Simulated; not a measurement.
# YNb4N: what a guessed cell relaxes into, part 2 of 3

Aim: relax a trial structure of YNb4N and see where it ends.

DFT PBE, scalar-relativistic, plane waves, PAW.

## (3) A loose first relaxation

input.yaml

```yaml
crystal:
  lattice:
    - [0.0, 3.82057762, 3.82057762]
    - [3.82057762, 0.0, 3.82057762]
    - [3.82057762, 3.82057762, 0.0]
  atoms:
    - { symbol: "Y", position: [0.75, 0.75, 0.75] }
    - { symbol: Nb, position: [0.09375884, 0.09375884, 0.09375884] }
    - { symbol: Nb, position: [0.09375884, 0.09375884, 0.71872349] }
    - { symbol: Nb, position: [0.09375884, 0.71872349, 0.09375884] }
    - { symbol: Nb, position: [0.71872349, 0.09375884, 0.09375884] }
    - { symbol: "N", position: [0.5, 0.5, 0.5] }
basis:
  ecutwfc: 420
kpoints:
  mp_grid: { grid: [4, 4, 4] }
hamiltonian:
  xc: pbe
scf:
  occupations: { method: gaussian, width: 0.1 }
  lower_state_search: "off"
output:
  forces: true
  stress: true
  eigenvalues: true
relax:
  adjacent_minimum: "off"
  f_tol: 0.04
  max_steps: 70
  cell: { stress_tol: 0.4 }
```

Started as:

```bash
$ dft run input.yaml --threads 1 --pin off --max-ram 2560MiB --backend cpu --events-out ev --progress --plain --runs-dir out
```

The log of the run:

```text
Warning: RAYON_NUM_THREADS=1 ignored (pool sized by the plan → 1); use --threads N
Engine: dft, aarch64-unknown-linux-gnu
Pseudopotentials: kind: paw
Pseudopotential: Y, paw, valence charge 11, recommended cutoff 420 eV (normal), Y.paw
Pseudopotential: Nb, paw, valence charge 13, recommended cutoff 420 eV (normal), Nb.paw
Pseudopotential: N, paw, valence charge 5, recommended cutoff 420 eV (normal), N.paw
Functional definition: PBE
  parameter kappa = 0.804
  parameter beta = 0.06672455060314922
  exchange = pbe_x(kappa = kappa, mu = beta*pi^2/3)
  correlation = pbe_c(beta = beta)
Crystal: 6 atoms, lattice volume = 111.537 Å³
Basis set: ecut = 420 eV, 2133 PW (Γ), exchange–correlation on 80×80×80 points (8 copies of the dense FFT grid, shifted against one another)
Bands: 41, of which v1, the nominal top of the filled ones, is band 34 counted from 1 (33 counted from 0)
Symmetry: 24 space group operations
Space group: F-43m (ITA 216), of the structure as read, at distance tolerance 4.8e-5 Å
k-points: 8 of 64 (time reversal used)
Non-local potential: Y, projectors of the file, l = 0: 3, l = 1: 2, l = 2: 2, l = 3: 1
Non-local potential: Nb, projectors of the file, l = 0: 3, l = 1: 2, l = 2: 2, l = 3: 1
Non-local potential: N, projectors of the file, l = 0: 2, l = 1: 2, l = 2: 1
PAW form: soft (Blöchl's): semilocal exchange-correlation on the pseudo side does not see the compensation charge
PAW one-centre angular grid: Y, 590 points (default); XC on 64 Gauss nodes
PAW one-centre angular grid: Nb, 590 points (default); XC on 64 Gauss nodes
PAW one-centre angular grid: N, 110 points (default); XC on 64 Gauss nodes
Initial density: superposition of atomic densities (neutral atoms: chi_scale 0, normalization atom), corrected by the library's trained network
Initial wavefunctions: pseudopotential atomic-orbital guess
Functional: x = pbe(κ = 0.804, μ = 0.2195149727645171), c = pbe(β = 0.06672455060314922)
SCF iter   1: F=—  HF=-22419.710740 eV  |F-HF|=—  |Δ(HF+E_count)|=         —  Δρ=4.65e-2  dr2=3.65e0  ethr=1.77e-3  ⟨swp⟩=5.8  Hψ=1357  notcnv=0
preconditioner: auto → Resta (q_TF=auto, 2.512 Å⁻¹)  ε∞=15.3  [insulator: Δε(μ)=0.271 eV  Ē_g=4.914 eV  σ=0.100 eV  W_gap=0.89  n_scr=26 (ndim 8)  ℏωp=18.6 eV  f_vac=0.000  D(μ)=2.61/eV (n_scr^D=14)  ε∞_Penn≈15.3]
SCF iter   2: F=—  HF=-22419.280808 eV  |F-HF|=—  |Δ(HF+E_count)|=   4.30e-1  Δρ=2.21e-2  dr2=6.31e-1  ethr=1.77e-3  ⟨swp⟩=2.4  Hψ=509  notcnv=0  defer=11
SCF iter   3: F=—  HF=-22419.192690 eV  |F-HF|=—  |Δ(HF+E_count)|=   8.81e-2  Δρ=4.58e-3  dr2=2.16e-2  ethr=9.28e-4  ⟨swp⟩=2.0  Hψ=423  notcnv=0  defer=11
SCF iter   4: F=—  HF=-22419.192432 eV  |F-HF|=—  |Δ(HF+E_count)|=   2.58e-4  Δρ=1.09e-3  dr2=1.44e-3  ethr=3.18e-5  ⟨swp⟩=2.4  Hψ=500  notcnv=0  defer=10
SCF iter   5: F=—  HF=-22419.192450 eV  |F-HF|=—  |Δ(HF+E_count)|=   1.82e-5  Δρ=2.44e-4  dr2=6.67e-5  ethr=2.12e-6  ⟨swp⟩=2.4  Hψ=523  notcnv=0  defer=10
SCF iter   6: F=—  HF=-22419.192464 eV  |F-HF|=—  |Δ(HF+E_count)|=   1.32e-5  Δρ=5.42e-5  dr2=3.06e-6  ethr=9.81e-8  ⟨swp⟩=2.1  Hψ=447  notcnv=0  defer=10
SCF iter   7: F=—  HF=-22419.192464 eV  |F-HF|=—  |Δ(HF+E_count)|=   7.81e-7  Δρ=9.88e-6  dr2=1.35e-7  ethr=4.51e-9  ⟨swp⟩=2.1  Hψ=413  notcnv=0  defer=10
SCF iter   8: F=-22419.192464 eV  HF=-22419.192464 eV  |F-HF|=5.21e-9  |Δ(HF+E_count)|=   1.80e-8  Δρ=2.42e-6  dr2=9.68e-9  ethr=1.47e-10  ⟨swp⟩=10.5  Hψ=1225  notcnv=0
SCF 1 converged in 8 iterations: F = -22419.192464 eV  dr2 = 9.68e-9
relax step   1: F+E_penalty+E_count = -22419.19246432 eV  Δ(F+E_penalty+E_count) = +0.000e0 eV  max|allowed force component| = 1.656e1 eV/Å  Δτ_max = 0.0000 Å  P = +69.363 GPa  Ω = 111.537 Å³  (8 SCF iters, dr2 threshold 1.00e-7 eV, accepted)
Crystal: 6 atoms, lattice volume = 116.336 Å³
Basis set: ecut = 420 eV, 2229 PW (Γ), exchange–correlation on 80×80×80 points (8 copies of the dense FFT grid, shifted against one another)
Initial density: handed on by an earlier stage of this run
Initial wavefunctions: those handed on with the density
SCF iter   1: F=—  HF=-22435.301791 eV  |F-HF|=—  |Δ(HF+E_count)|=         —  Δρ=7.36e-2  dr2=1.70e1  ethr=3.10e-3  ⟨swp⟩=6.9  Hψ=1244  notcnv=0
preconditioner: auto → Kerker (q_TF=auto, 2.495 Å⁻¹)  [metal: Δε(μ)=0.083 eV  Ē_g=4.146 eV  σ=0.100 eV  W_gap=0.40  n_scr=26 (ndim 8)  ℏωp=18.2 eV  f_vac=0.000  D(μ)=6.51/eV (n_scr^D=58)]
SCF iter   2: F=—  HF=-22433.123735 eV  |F-HF|=—  |Δ(HF+E_count)|=    2.18e0  Δρ=3.39e-2  dr2=3.56e0  ethr=3.10e-3  ⟨swp⟩=3.0  Hψ=638  notcnv=0  defer=11
SCF iter   3: F=—  HF=-22432.567469 eV  |F-HF|=—  |Δ(HF+E_count)|=   5.56e-1  Δρ=8.24e-3  dr2=6.29e-2  ethr=3.10e-3  ⟨swp⟩=2.8  Hψ=527  notcnv=0  defer=11
SCF iter   4: F=—  HF=-22432.567501 eV  |F-HF|=—  |Δ(HF+E_count)|=   3.20e-5  Δρ=3.02e-3  dr2=2.27e-2  ethr=9.25e-5  ⟨swp⟩=2.2  Hψ=506  notcnv=0  defer=9
SCF iter   5: F=—  HF=-22432.565639 eV  |F-HF|=—  |Δ(HF+E_count)|=   1.86e-3  Δρ=7.63e-4  dr2=1.51e-3  ethr=3.33e-5  ⟨swp⟩=1.6  Hψ=340  notcnv=0  defer=9
SCF iter   6: F=—  HF=-22432.565485 eV  |F-HF|=—  |Δ(HF+E_count)|=   1.54e-4  Δρ=1.56e-4  dr2=4.20e-5  ethr=2.22e-6  ⟨swp⟩=2.2  Hψ=394  notcnv=0  defer=9
SCF iter   7: F=—  HF=-22432.565487 eV  |F-HF|=—  |Δ(HF+E_count)|=   1.68e-6  Δρ=3.84e-5  dr2=2.76e-6  ethr=6.18e-8  ⟨swp⟩=2.0  Hψ=416  notcnv=0  defer=9
SCF iter   8: F=-22432.565486 eV  HF=-22432.565487 eV  |F-HF|=2.13e-7  |Δ(HF+E_count)|=   1.96e-7  Δρ=1.02e-5  dr2=2.92e-7  ethr=8.82e-10  ⟨swp⟩=9.8  Hψ=1390  notcnv=0
the search or the solves at the SCF's close seem to have found levels that the self-consistency loop had missed (the run counts 2). By its estimate they hold under 1e-12 electrons; where the run keeps them, the occupations were computed again with them
SCF 2 converged in 8 iterations: F = -22432.565486 eV  dr2 = 2.92e-7
relax step   2: F+E_penalty+E_count = -22432.56548647 eV  Δ(F+E_penalty+E_count) = -1.337e1 eV  max|allowed force component| = 3.904e0 eV/Å  Δτ_max = 0.1953 Å  P = +14.821 GPa  Ω = 116.336 Å³  energy of the carried Pulay correction = -3.386e-3 eV  (8 SCF iters, dr2 threshold 6.00e-7 eV, accepted)
Crystal: 6 atoms, lattice volume = 112.515 Å³
iter 1 solved again at ethr=1.26e-3 eV; its pass at ethr=3.10e-3 eV (dr2=8.57e-1 eV) is discarded
SCF iter   1: F=—  HF=-22434.076770 eV  |F-HF|=—  |Δ(HF+E_count)|=         —  Δρ=1.96e-2  dr2=8.58e-1  ethr=1.26e-3  ⟨swp⟩=1.0  Hψ=1631  notcnv=0
preconditioner: auto → Kerker (q_TF=auto, 2.509 Å⁻¹)  [metal: Δε(μ)=0.020 eV  Ē_g=4.041 eV  σ=0.100 eV  W_gap=0.11  n_scr=26 (ndim 8)  ℏωp=18.5 eV  f_vac=0.000  D(μ)=8.05/eV (n_scr^D=88)]
SCF iter   2: F=—  HF=-22433.955608 eV  |F-HF|=—  |Δ(HF+E_count)|=   1.21e-1  Δρ=9.50e-3  dr2=2.05e-1  ethr=1.26e-3  ⟨swp⟩=2.0  Hψ=392  notcnv=0
SCF iter   3: F=—  HF=-22433.921175 eV  |F-HF|=—  |Δ(HF+E_count)|=   3.44e-2  Δρ=1.20e-3  dr2=1.57e-3  ethr=3.02e-4  ⟨swp⟩=2.0  Hψ=482  notcnv=0
SCF iter   4: F=—  HF=-22433.921178 eV  |F-HF|=—  |Δ(HF+E_count)|=   2.45e-6  Δρ=4.06e-4  dr2=2.55e-4  ethr=2.32e-6  ⟨swp⟩=2.1  Hψ=456  notcnv=0
SCF iter   5: F=—  HF=-22433.921152 eV  |F-HF|=—  |Δ(HF+E_count)|=   2.51e-5  Δρ=1.02e-4  dr2=1.97e-5  ethr=3.74e-7  ⟨swp⟩=2.1  Hψ=398  notcnv=0
SCF iter   6: F=—  HF=-22433.921150 eV  |F-HF|=—  |Δ(HF+E_count)|=   2.25e-6  Δρ=2.03e-5  dr2=7.70e-7  ethr=2.90e-8  ⟨swp⟩=2.0  Hψ=426  notcnv=0
SCF iter   7: F=-22433.921150 eV  HF=-22433.921150 eV  |F-HF|=8.40e-9  |Δ(HF+E_count)|=   7.26e-8  Δρ=3.32e-6  dr2=2.11e-8  ethr=8.82e-10  ⟨swp⟩=6.6  Hψ=1250  notcnv=0
SCF 3 converged in 7 iterations: F = -22433.921150 eV  dr2 = 2.11e-8
relax step   3: F+E_penalty+E_count = -22433.92115015 eV  Δ(F+E_penalty+E_count) = -1.356e0 eV  max|allowed force component| = 2.036e0 eV/Å  Δτ_max = 0.0811 Å  P = +11.281 GPa  Ω = 112.515 Å³  energy of the carried Pulay correction = -7.021e-4 eV  (7 SCF iters, dr2 threshold 6.00e-7 eV, accepted)
Crystal: 6 atoms, lattice volume = 119.225 Å³
Basis set: ecut = 420 eV, 2277 PW (Γ), exchange–correlation on 80×80×80 points (8 copies of the dense FFT grid, shifted against one another)
iter 1 solved again at ethr=1.02e-3 eV; its pass at ethr=3.10e-3 eV (dr2=6.90e-1 eV) is discarded
SCF iter   1: F=—  HF=-22434.752311 eV  |F-HF|=—  |Δ(HF+E_count)|=         —  Δρ=1.52e-2  dr2=6.95e-1  ethr=1.02e-3  ⟨swp⟩=1.0  Hψ=1571  notcnv=0
preconditioner: auto → Kerker (q_TF=auto, 2.485 Å⁻¹)  [metal: Δε(μ)=0.086 eV  Ē_g=3.813 eV  σ=0.100 eV  W_gap=0.45  n_scr=26 (ndim 8)  ℏωp=18.0 eV  f_vac=0.000  D(μ)=9.82/eV (n_scr^D=112)]
SCF iter   2: F=—  HF=-22434.677506 eV  |F-HF|=—  |Δ(HF+E_count)|=   7.48e-2  Δρ=7.30e-3  dr2=1.82e-1  ethr=1.02e-3  ⟨swp⟩=1.2  Hψ=330  notcnv=0
SCF iter   3: F=—  HF=-22434.649908 eV  |F-HF|=—  |Δ(HF+E_count)|=   2.76e-2  Δρ=1.00e-3  dr2=1.75e-3  ethr=2.67e-4  ⟨swp⟩=2.0  Hψ=483  notcnv=0
SCF iter   4: F=—  HF=-22434.649627 eV  |F-HF|=—  |Δ(HF+E_count)|=   2.81e-4  Δρ=3.51e-4  dr2=3.40e-4  ethr=2.57e-6  ⟨swp⟩=2.0  Hψ=428  notcnv=0
SCF iter   5: F=—  HF=-22434.649553 eV  |F-HF|=—  |Δ(HF+E_count)|=   7.41e-5  Δρ=8.40e-5  dr2=9.75e-6  ethr=5.00e-7  ⟨swp⟩=2.0  Hψ=438  notcnv=0
SCF iter   6: F=-22434.649553 eV  HF=-22434.649553 eV  |F-HF|=9.01e-9  |Δ(HF+E_count)|=   4.62e-7  Δρ=1.99e-5  dr2=4.45e-7  ethr=8.82e-10  ⟨swp⟩=7.0  Hψ=1394  notcnv=0
SCF 4 converged in 6 iterations: F = -22434.649553 eV  dr2 = 4.45e-7
relax step   4: F+E_penalty+E_count = -22434.64955341 eV  Δ(F+E_penalty+E_count) = -7.284e-1 eV  max|allowed force component| = 5.974e-1 eV/Å  Δτ_max = 0.0543 Å  P = +1.436 GPa  Ω = 119.225 Å³  energy of the carried Pulay correction = -5.357e-3 eV  (6 SCF iters, dr2 threshold 6.00e-7 eV, accepted)
Crystal: 6 atoms, lattice volume = 117.146 Å³
iter 1 solved again at ethr=1.30e-4 eV; its pass at ethr=3.10e-3 eV (dr2=8.81e-2 eV) is discarded
SCF iter   1: F=—  HF=-22434.733094 eV  |F-HF|=—  |Δ(HF+E_count)|=         —  Δρ=6.48e-3  dr2=9.16e-2  ethr=1.30e-4  ⟨swp⟩=1.0  Hψ=1465  notcnv=0
preconditioner: auto → Kerker (q_TF=auto, 2.492 Å⁻¹)  [metal: Δε(μ)=0.015 eV  Ē_g=3.789 eV  σ=0.100 eV  W_gap=0.09  n_scr=26 (ndim 8)  ℏωp=18.2 eV  f_vac=0.000  D(μ)=11.91/eV (n_scr^D=168)]
SCF iter   2: F=—  HF=-22434.720948 eV  |F-HF|=—  |Δ(HF+E_count)|=   1.21e-2  Δρ=3.33e-3  dr2=2.49e-2  ethr=1.30e-4  ⟨swp⟩=1.5  Hψ=332  notcnv=0
SCF iter   3: F=—  HF=-22434.716722 eV  |F-HF|=—  |Δ(HF+E_count)|=   4.23e-3  Δρ=3.72e-4  dr2=1.88e-4  ethr=3.66e-5  ⟨swp⟩=2.0  Hψ=432  notcnv=0
SCF iter   4: F=—  HF=-22434.716720 eV  |F-HF|=—  |Δ(HF+E_count)|=   2.64e-6  Δρ=1.45e-4  dr2=3.61e-5  ethr=2.76e-7  ⟨swp⟩=2.0  Hψ=440  notcnv=0
SCF iter   5: F=—  HF=-22434.716716 eV  |F-HF|=—  |Δ(HF+E_count)|=   4.06e-6  Δρ=2.76e-5  dr2=1.10e-6  ethr=5.32e-8  ⟨swp⟩=2.0  Hψ=420  notcnv=0
SCF iter   6: F=-22434.716715 eV  HF=-22434.716715 eV  |F-HF|=1.63e-8  |Δ(HF+E_count)|=   6.88e-8  Δρ=5.78e-6  dr2=5.68e-8  ethr=8.82e-10  ⟨swp⟩=6.1  Hψ=1249  notcnv=0
SCF 5 converged in 6 iterations: F = -22434.716715 eV  dr2 = 5.68e-8
relax step   5: F+E_penalty+E_count = -22434.71671544 eV  Δ(F+E_penalty+E_count) = -6.716e-2 eV  max|allowed force component| = 6.233e-2 eV/Å  Δτ_max = 0.0391 Å  P = +2.210 GPa  Ω = 117.146 Å³  energy of the carried Pulay correction = -3.944e-3 eV  (6 SCF iters, dr2 threshold 6.00e-7 eV, accepted)
Crystal: 6 atoms, lattice volume = 119.352 Å³
iter 1 solved again at ethr=4.51e-5 eV; its pass at ethr=3.10e-3 eV (dr2=3.07e-2 eV) is discarded
SCF iter   1: F=—  HF=-22434.735565 eV  |F-HF|=—  |Δ(HF+E_count)|=         —  Δρ=3.33e-3  dr2=3.09e-2  ethr=4.51e-5  ⟨swp⟩=1.1  Hψ=1598  notcnv=0
preconditioner: auto → Kerker (q_TF=auto, 2.484 Å⁻¹)  [metal: Δε(μ)=0.047 eV  Ē_g=3.749 eV  σ=0.100 eV  W_gap=0.26  n_scr=26 (ndim 8)  ℏωp=18.0 eV  f_vac=0.000  D(μ)=12.25/eV (n_scr^D=168)]
SCF iter   2: F=—  HF=-22434.733195 eV  |F-HF|=—  |Δ(HF+E_count)|=   2.37e-3  Δρ=1.43e-3  dr2=7.08e-3  ethr=4.51e-5  ⟨swp⟩=1.1  Hψ=329  notcnv=0
SCF iter   3: F=—  HF=-22434.732337 eV  |F-HF|=—  |Δ(HF+E_count)|=   8.58e-4  Δρ=2.72e-4  dr2=1.73e-4  ethr=1.04e-5  ⟨swp⟩=1.9  Hψ=365  notcnv=0
SCF iter   4: F=—  HF=-22434.732297 eV  |F-HF|=—  |Δ(HF+E_count)|=   4.01e-5  Δρ=6.32e-5  dr2=7.17e-6  ethr=2.54e-7  ⟨swp⟩=2.0  Hψ=440  notcnv=0
iter 5 did not close the SCF: its close was put off for the readings that it lacked (scf_convergence_deferred on its scf_iter line)
SCF iter   5: F=-22434.732297 eV  HF=-22434.732297 eV  |F-HF|=7.63e-8  |Δ(HF+E_count)|=   3.83e-7  Δρ=1.45e-5  dr2=2.61e-7  ethr=1.05e-8  ⟨swp⟩=2.0  Hψ=439  notcnv=0
SCF iter   6: F=-22434.732297 eV  HF=-22434.732297 eV  |F-HF|=5.26e-9  |Δ(HF+E_count)|=   4.09e-8  Δρ=3.86e-6  dr2=2.19e-8  ethr=3.84e-10  ⟨swp⟩=3.1  Hψ=1101  notcnv=0
SCF 6 converged in 6 iterations: F = -22434.732297 eV  dr2 = 2.19e-8
relax step   6: F+E_penalty+E_count = -22434.73229681 eV  Δ(F+E_penalty+E_count) = -1.558e-2 eV  max|allowed force component| = 3.003e-2 eV/Å  Δτ_max = 0.0003 Å  P = +0.307 GPa  Ω = 119.352 Å³  energy of the carried Pulay correction = -5.442e-3 eV  (6 SCF iters, dr2 threshold 6.00e-7 eV, accepted)
Initial wavefunctions: pseudopotential atomic-orbital guess (no wavefunctions were taken with the density)
iter 1 solved again at ethr=9.62e-8 eV; its pass at ethr=3.10e-3 eV (dr2=6.54e-5 eV) is discarded
SCF iter   1: F=—  HF=-22434.738423 eV  |F-HF|=—  |Δ(HF+E_count)|=         —  Δρ=2.13e-4  dr2=2.19e-5  ethr=9.62e-8  ⟨swp⟩=3.4  Hψ=2090  notcnv=0
preconditioner: auto → Kerker (q_TF=auto, 2.484 Å⁻¹)  [metal: Δε(μ)=0.039 eV  Ē_g=3.741 eV  σ=0.100 eV  W_gap=0.22  n_scr=26 (ndim 8)  ℏωp=18.0 eV  f_vac=0.000  D(μ)=12.32/eV (n_scr^D=168)]
SCF iter   2: F=—  HF=-22434.738446 eV  |F-HF|=—  |Δ(HF+E_count)|=   2.27e-5  Δρ=9.99e-5  dr2=2.39e-6  ethr=3.22e-8  ⟨swp⟩=2.0  Hψ=409  notcnv=0
SCF iter   3: F=—  HF=-22434.738462 eV  |F-HF|=—  |Δ(HF+E_count)|=   1.56e-5  Δρ=1.71e-5  dr2=1.24e-7  ethr=3.52e-9  ⟨swp⟩=2.0  Hψ=433  notcnv=0
iter 4 did not close the SCF: its close was put off for the readings that it lacked (scf_convergence_deferred on its scf_iter line)
SCF iter   4: F=-22434.738462 eV  HF=-22434.738462 eV  |F-HF|=1.67e-10  |Δ(HF+E_count)|=   2.63e-7  Δρ=9.85e-7  dr2=6.86e-10  ethr=1.83e-10  ⟨swp⟩=2.0  Hψ=433  notcnv=0
iter 5 did not close the SCF: its close was put off for the readings that it lacked (scf_convergence_deferred on its scf_iter line)
SCF iter   5: F=-22434.738462 eV  HF=-22434.738462 eV  |F-HF|=3.64e-12  |Δ(HF+E_count)|=  4.40e-10  Δρ=1.84e-7  dr2=3.91e-11  ethr=1.01e-12  ⟨swp⟩=2.1  Hψ=443  notcnv=0
SCF iter   6: F=-22434.738462 eV  HF=-22434.738462 eV  |F-HF|=3.64e-12  |Δ(HF+E_count)|=  1.82e-11  Δρ=4.51e-8  dr2=2.88e-12  ethr=1.00e-12  ⟨swp⟩=1.5  Hψ=713  notcnv=0
SCF 7 converged in 6 iterations: F = -22434.738462 eV  dr2 = 2.88e-12
relax step   7: F+E_penalty+E_count = -22434.73846198 eV  Δ(F+E_penalty+E_count) = -6.165e-3 eV  max|allowed force component| = 3.000e-2 eV/Å  Δτ_max = 0.0000 Å  P = +0.355 GPa  Ω = 119.352 Å³  stress off target by 3.55e-1 GPa  SCF on the basis re-selected at this cell (its energy is not comparable with the rows above)  (6 SCF iters)
basis re-selected at this cell: Δ(F+E_penalty+E_count) = -6.165e-3 eV, ΔP = +0.049 GPa vs the last step (what re-selecting the basis moved, of the pressure what is left beyond the Pulay correction that the steps carried, after the strain that the cell walked since its last selection, with what the two solves' SCF thresholds leave and, on support functions, any second-order correction that the steps lacked; it is no measure of the basis error at this ecutwfc). This SCF's stress stands 3.55e-1 GPa from its target on what of the cell is left free (relax.cell.stress_tol is 4.00e-1 GPa) and its largest allowed force component is 3.00e-2 eV/Å (relax.f_tol is 4.00e-2 eV/Å): within both
SCF converged after 6 iterations
Free energy (F): -22434.738462 eV
Harris-Foulkes:  -22434.738462 eV  (|F-HF|=3.64e-12)
Internal energy: -22434.676832 eV  (E = F + TS)
E sigma→0 (E₀):  -22434.707647 eV
Entropy (-TS):   -0.061630 eV (-10.272 meV/atom)
Fermi energy:    13.465644 eV
--- Per-component energies (eV) ---
  E_band       = -538.664617
  E_kinetic    = 2006.485893
  E_local      = -4374.253582  (includes V_loc(G=0)·N_el)
  E_nonlocal   = 583.295105
  E_hartree    = 1435.360327
  E_xc         = -931.245688
  E_vxc        = -1121.415745  (∫ρ·V_xc dr)
  E_paw        = -15246.299545  (= ΣΔE_a)
  E_vpaw       = -503.497092  (= ΣTr[D̂ρ^β])
  E_aug_tail   = 0.000111  (compensation charges beyond the density's cutoff)
  E_ewald      = -5908.019452
  E_smearing   = -0.061630  (= −TS)
  E_closure    = -0.000000  (closes the sum)
  Σ components = -22434.738462   (vs F -22434.738462, Δ=0.00e0)
--- Forces (eV/Å), atoms counted from 1 ---
  atom   1  Y      0.00000000    -0.00000000    -0.00000000
  atom   2  Nb     0.02999837     0.02999837     0.02999837
  atom   3  Nb    -0.02999837    -0.02999837     0.02999837
  atom   4  Nb    -0.02999837     0.02999837    -0.02999837
  atom   5  Nb     0.02999837    -0.02999837    -0.02999837
  atom   6  N      0.00000000     0.00000000    -0.00000000
  max |Σ_I F_I| component: 1.39e-17 eV/Å
--- Stress (GPa, compression-positive) ---
        0.355248       0.000000       0.000000
        0.000000       0.355248      -0.000000
        0.000000      -0.000000       0.355248
  P = ⅓ Tr σ = 0.3552 GPa (3.552 kbar)
--- Band table (eV; the first three rows and the last of 8) ---
  k-point 0: bands = ["-41.2023", "-40.8785", "-40.8785", "-40.8785", "-28.2172", "-18.4478", "-17.6176", "-17.6176", "-17.6176", "-17.3535", "-17.3535", "-16.6613", "-16.6613", "-16.6613", "-16.3965", "-16.3965", "-16.3965", "-8.2865", "-8.2865", "-8.2865", "1.1576", "8.3751", "10.1553", "10.4114", "10.4114", "10.4114", "10.7794", "10.7794", "10.7794", "11.8706", "11.8706", "13.4338", "13.4338", "13.4338", "15.0868", "15.0868", "15.6694", "15.6694", "15.6694", "16.2865", "16.2865"]
  k-point 1: bands = ["-41.1724", "-40.9104", "-40.8786", "-40.8786", "-28.2178", "-18.2965", "-17.5590", "-17.5527", "-17.5527", "-17.3054", "-17.3054", "-16.7632", "-16.7632", "-16.6612", "-16.6450", "-16.4224", "-16.4224", "-8.2929", "-8.2844", "-8.2844", "1.1892", "8.8336", "9.8582", "10.6440", "10.6440", "10.7530", "11.1479", "11.1479", "11.7081", "12.1822", "12.1822", "13.0389", "13.0812", "13.0812", "14.4922", "14.4922", "14.9018", "15.6725", "15.7022", "15.7022", "16.1772"]
  k-point 2: bands = ["-41.1324", "-40.9523", "-40.8787", "-40.8787", "-28.2183", "-18.1305", "-17.5031", "-17.5031", "-17.3522", "-17.1504", "-17.1504", "-17.0559", "-16.9667", "-16.9667", "-16.6610", "-16.4382", "-16.4382", "-8.2990", "-8.2823", "-8.2823", "1.2167", "9.2773", "10.0914", "10.9483", "10.9483", "11.1456", "11.5123", "11.5123", "12.4355", "12.4355", "12.6024", "12.9560", "13.3568", "13.3568", "13.4869", "13.7223", "13.7223", "14.1231", "15.0557", "15.0557", "15.9656"]
  k-point 7: bands = ["-41.0891", "-40.9966", "-40.8790", "-40.8790", "-28.2186", "-17.8519", "-17.6288", "-17.4122", "-17.3499", "-17.2260", "-17.1596", "-17.0137", "-17.0036", "-16.8031", "-16.7963", "-16.5605", "-16.5560", "-8.2939", "-8.2854", "-8.2848", "1.2308", "10.2651", "10.6859", "10.7011", "11.3087", "11.3534", "11.5206", "11.7609", "12.0296", "12.1240", "12.4718", "12.5225", "13.0174", "13.4996", "13.6438", "13.7775", "14.1835", "14.4181", "14.4814", "14.7636", "15.3315"]
--- Relaxed structure (6 steps of the walk, 6 accepted, 1 SCFs on fresh bases) ---
  F+E_penalty+E_count = -22434.73846198 eV   max|allowed force component| = 3.000e-2 eV/Å   (the final SCF, on the basis selected at the relaxed cell)
  cell:  # Å, volume = 119.3516 Å³
    - [-9.064987824418477e-33, 3.9078040088813886, 3.9078040088813886]
    - [3.9078040088813886, 7.604047776848061e-33, 3.9078040088813886]
    - [3.9078040088813886, 3.9078040088813886, -2.7905103242951783e-33]
  atoms:
    - { symbol: Y, position: [0.75, 0.75, 0.75] }
    - { symbol: Nb, position: [0.12168124720693156, 0.12168124720693156, 0.12168124720693156] }
    - { symbol: Nb, position: [0.12168124720693156, 0.12168124720693156, 0.6349562583792052] }
    - { symbol: Nb, position: [0.12168124720693158, 0.6349562583792052, 0.12168124720693158] }
    - { symbol: Nb, position: [0.6349562583792052, 0.12168124720693158, 0.12168124720693158] }
    - { symbol: N, position: [0.5, 0.5, 0.5] }
```

Run time: 29 s. Hardware: 1 thread of Arm Neoverse V1, shared host; peak memory 0.36 GiB.

Relaxation path:

```csv
step,energy from step 1 (eV/cell),largest force component (eV/Å),pressure (GPa),volume (Å³)
1,0.0000,16.5568,69.36,111.54
2,-13.3730,3.9043,14.82,116.34
3,-14.7287,2.0357,11.28,112.51
4,-15.4571,0.5974,1.44,119.23
5,-15.5243,0.0623,2.21,117.15
6,-15.5398,0.0300,0.31,119.35
7,-15.5460,0.0300,0.36,119.35
```

Step 1 is the start. Step 7 repeats the geometry before it on a plane-wave basis chosen anew for that cell, so its energy need not be comparable with the rows above.

Lengths and angles in the start's conventional setting:

|  | before | after | change |
| --- | --- | --- | --- |
| a (Å) | 7.641 | 7.816 | +2.3 % |
| b (Å) | 7.641 | 7.816 | +2.3 % |
| c (Å) | 7.641 | 7.816 | +2.3 % |
| volume (Å³/atom) | 18.59 | 19.89 | +7.0 % |
| shortest distance (Å) | 2.026 | 2.690 | +32.7 % |
| space group (0.01 Å) | F-43m | F-43m | same |

The run keeps the 24 symmetry operations of the start, so it could not have lowered the symmetry.

[end of part 2 of 3]
